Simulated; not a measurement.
# CH8FNSi: the cost of one run

Method: PBE0-D4, def2-SVP first, then def2-TZVP; program: unnamed code, Gaussian basis.

153 further runs of the same task are left out: 1 that didn't finish, 152 set aside as unsound or not needed.

## 1. The starting structure

The guess: 12 atoms, charge 0, spin multiplicity 1.

Atoms are counted from 1 here; the program's logs count them from 0.

Bond lengths: Si1–H3 1.475 Å, Si1–H4 1.449 Å, Si1–H5 1.449 Å, Si1–N7 1.819 Å, H6–N7 1.224 Å, N7–C8 1.452 Å, N7–H9 1.014 Å, C8–H10 1.088 Å, C8–H11 1.093 Å, C8–H12 1.091 Å. Angles: H3–Si1–H4 108.7°, H3–Si1–H5 109.3°, H3–Si1–N7 104.0°, H4–Si1–H5 121.7°, H4–Si1–N7 106.5°, H5–Si1–N7 105.2°, Si1–N7–H6 88.2°, Si1–N7–C8 118.3°, Si1–N7–H9 113.5°, H6–N7–C8 115.0°, H6–N7–H9 110.0°, C8–N7–H9 110.1°, N7–C8–H10 108.6°, N7–C8–H11 111.9°, N7–C8–H12 110.7°, H10–C8–H11 108.4°, H10–C8–H12 108.5°, H11–C8–H12 108.6°.

As a file:

```xyz
12
CH8FNSi
Si   -1.2958    0.5397   -0.1681
F    -1.0004   -0.9319    1.8170
H    -1.1810    1.2975   -1.4286
H    -1.1248    1.4548    0.9421
H    -2.4324   -0.3549   -0.2503
H    -0.1863   -0.9578    0.9251
N     0.1644   -0.5445   -0.1720
C     1.4789    0.0726   -0.2041
H     0.1130   -1.2900   -0.8567
H     1.5402    0.8020    0.6006
H     1.6648    0.5872   -1.1506
H     2.2595   -0.6746   -0.0543
```

Distances that are to change: Si1–N7 1.82 Å, F2–H6 1.21 Å, Si1–F2 2.49 Å, H6–N7 1.22 Å.

## 2. Relaxing the guess with the reacting distances held

The input, hold/in.yaml:

```yaml
crystal:
  periodic: [false, false, false]
  atoms:
    - {symbol: Si, position_ang: [-1.295800, 0.539700, -0.168100]}
    - {symbol: F, position_ang: [-1.000400, -0.931900, 1.817000]}
    - {symbol: H, position_ang: [-1.181000, 1.297500, -1.428600]}
    - {symbol: H, position_ang: [-1.124800, 1.454800, 0.942100]}
    - {symbol: H, position_ang: [-2.432400, -0.354900, -0.250300]}
    - {symbol: H, position_ang: [-0.186300, -0.957800, 0.925100]}
    - {symbol: N, position_ang: [0.164400, -0.544500, -0.172000]}
    - {symbol: C, position_ang: [1.478900, 0.072600, -0.204100]}
    - {symbol: H, position_ang: [0.113000, -1.290000, -0.856700]}
    - {symbol: H, position_ang: [1.540200, 0.802000, 0.600600]}
    - {symbol: H, position_ang: [1.664800, 0.587200, -1.150600]}
    - {symbol: H, position_ang: [2.259500, -0.674600, -0.054300]}
basis:
  gaussian: {orbitals: def2-SVP}
hamiltonian: {xc: pbe0, dispersion: d4}
relax: {f_tol: 0.04, max_steps: 150, escape_saddle: false, constraints: [{distance: [0, 6]}, {distance: [1, 5]}, {distance: [0, 1]}, {distance: [5, 6]}]}
```

Started as:

```console
> dft run in.yaml --threads 4 --pin off --events-out ev --progress --plain --max-ram 9574MiB
```

**Question.** How long does this run take on 4 threads of Arm Neoverse V2, shared host?

About 4.2 s.
